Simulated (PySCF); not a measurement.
**MP2/ma-def2-SVP run of CH5BCl2N− (SMILES C[B-](N)(Cl)Cl)**

Aim: the vertical ionisation energy of CH5BCl2N− at MP2/ma-def2-SVP, from 2 runs. Input form: a Python script.

The results are computed with PySCF 2.14.0.

### Step 1. The system as given

CH5BCl2N− has 10 atoms, charge -1, and is taken as a singlet. As SMILES, `C[B-](N)(Cl)Cl`. The shape is that of a GFN2-xTB optimisation. This is one conformer, not always the lowest.

Bond lengths: C1–B2 1.636 Å, B2–N3 1.501 Å, B2–Cl4 1.880 Å, B2–Cl5 1.885 Å, C1–H6 1.089 Å, C1–H7 1.092 Å, C1–H8 1.092 Å, N3–H9 1.010 Å, N3–H10 1.011 Å. Some angles: C1–B2–N3 117.6°, C1–B2–Cl4 108.3°, C1–B2–Cl5 108.2°, N3–B2–Cl4 107.0°, N3–B2–Cl5 106.9°, Cl4–B2–Cl5 108.5°, B2–C1–H6 111.9°, B2–C1–H7 111.1°, B2–C1–H8 111.1°, B2–N3–H9 113.6°.

### Step 2. A single-point energy at MP2/ma-def2-SVP

calc.py

```python
from pyscf import gto, mp

system = gto.Mole()
system.atom = '''
C     -1.973535    -1.095795    -0.112042
B      1.032830    -0.389151     0.031993
N      1.733729     2.356942     0.146095
Cl     2.639399    -1.752475    -2.829185
Cl     2.401181    -1.930695     2.936975
H     -2.279917    -3.130086    -0.183114
H     -2.985503    -0.375186     1.535610
H     -2.849348    -0.279188    -1.792783
H      1.238489     3.337332    -1.415273
H      1.042656     3.258304     1.681705
'''
system.max_memory = 1860
system.unit = 'bohr'
system.basis = 'ma-def2-svp'
system.verbose = 4
system.charge = -1
system.build()

mf = system.RHF()
mf.conv_tol = 1e-10
mf.kernel()
if not mf.converged:
    mf = mf.newton().run(mf.mo_coeff, mf.mo_occ)

pt = mp.MP2(mf, frozen=13).run()
e_final = pt.e_tot
print('E(%s) = %.9f' % ('MP2', e_final))
```

On the command line:

```sh
$ OMP_NUM_THREADS=1 python calc.py
```

Output:

```text
PySCF version 2.14.0

[... 66 lines left out ...]
converged SCF energy = -1038.69092372564
[... 1 line left out ...]
******** <class 'pyscf.mp.mp2.RMP2'> ********
nocc = 16, nmo = 95
frozen orbitals 13
E(RMP2) = -1039.36076614008  E_corr = -0.669842414439065
E(SCS-RMP2) = -1039.3431945318  E_corr = -0.652270806161882
E_corr(same-spin) = -0.174853951344226
E_corr(oppo-spin) = -0.494988463094839
E(MP2) = -1039.360766140
```

Wall time 3.9 s (1 thread of Arm Neoverse V1, shared host); peak memory 0.32 GiB.

### Step 3. Doublet neutral CH5BCl2N, same level

calc.py

```python
from pyscf import gto, scf, mp

mol = gto.M(
    atom='''
C     -1.973535    -1.095795    -0.112042
B      1.032830    -0.389151     0.031993
N      1.733729     2.356942     0.146095
Cl     2.639399    -1.752475    -2.829185
Cl     2.401181    -1.930695     2.936975
H     -2.279917    -3.130086    -0.183114
H     -2.985503    -0.375186     1.535610
H     -2.849348    -0.279188    -1.792783
H      1.238489     3.337332    -1.415273
H      1.042656     3.258304     1.681705
''',
    max_memory=1860,
    unit='bohr',
    verbose=3,
    basis='ma-def2-svp',
    spin=1,
)

calc0 = scf.UHF(mol)
calc0.conv_tol = 1e-10
calc0.kernel()
if not calc0.converged:
    calc0 = calc0.newton().run(calc0.mo_coeff, calc0.mo_occ)

pt = mp.MP2(calc0, frozen=13).run()
etot = pt.e_tot
print('E(%s) = %.9f' % ('MP2', etot))
```

On the command line:

```sh
$ OMP_NUM_THREADS=1 python calc.py
```

Output:

```text
converged SCF energy = -1038.57099891166  <S^2> = 0.76237608  2S+1 = 2.012338
E(UMP2) = -1039.20266676458  E_corr = -0.631667852925603
E(SCS-UMP2) = -1039.18730330057  E_corr = -0.61630438891208
E(MP2) = -1039.202666765
```

It took 7.5 s on 1 thread of Arm Neoverse V1, shared host; peak memory 0.33 GiB.

### Step 4. Summary of results

At MP2/ma-def2-SVP, 13 core orbitals frozen:

```
                                                                            quantity           value
                                                     singlet CH5BCl2N−: total energy  -1039.36077 Eh
                              singlet CH5BCl2N−: HOMO energy (Hartree–Fock orbitals)        -5.51 eV
                              singlet CH5BCl2N−: LUMO energy (Hartree–Fock orbitals)         4.51 eV
            singlet CH5BCl2N−: HOMO–LUMO gap (to an unbound level, set by the basis)        10.02 eV
                     singlet CH5BCl2N−: correlation energy (13 core orbitals frozen)      -669.8 mEh
                                              doublet neutral CH5BCl2N: total energy  -1039.20267 Eh
                      doublet neutral CH5BCl2N: dipole moment (Hartree–Fock density)          7.18 D
doublet neutral CH5BCl2N: HOMO energy (Hartree–Fock orbitals) (highest over α and β)       -10.96 eV
 doublet neutral CH5BCl2N: LUMO energy (Hartree–Fock orbitals) (lowest over α and β)        -1.29 eV
              doublet neutral CH5BCl2N: correlation energy (13 core orbitals frozen)      -631.7 mEh
                         doublet neutral CH5BCl2N: ⟨S²⟩ of the reference determinant           0.762
                                 vertical detachment energy (to the doublet neutral)        4.302 eV
```

What this shows: The vertical ionisation energy comes to 4.30 eV (99 kcal/mol).
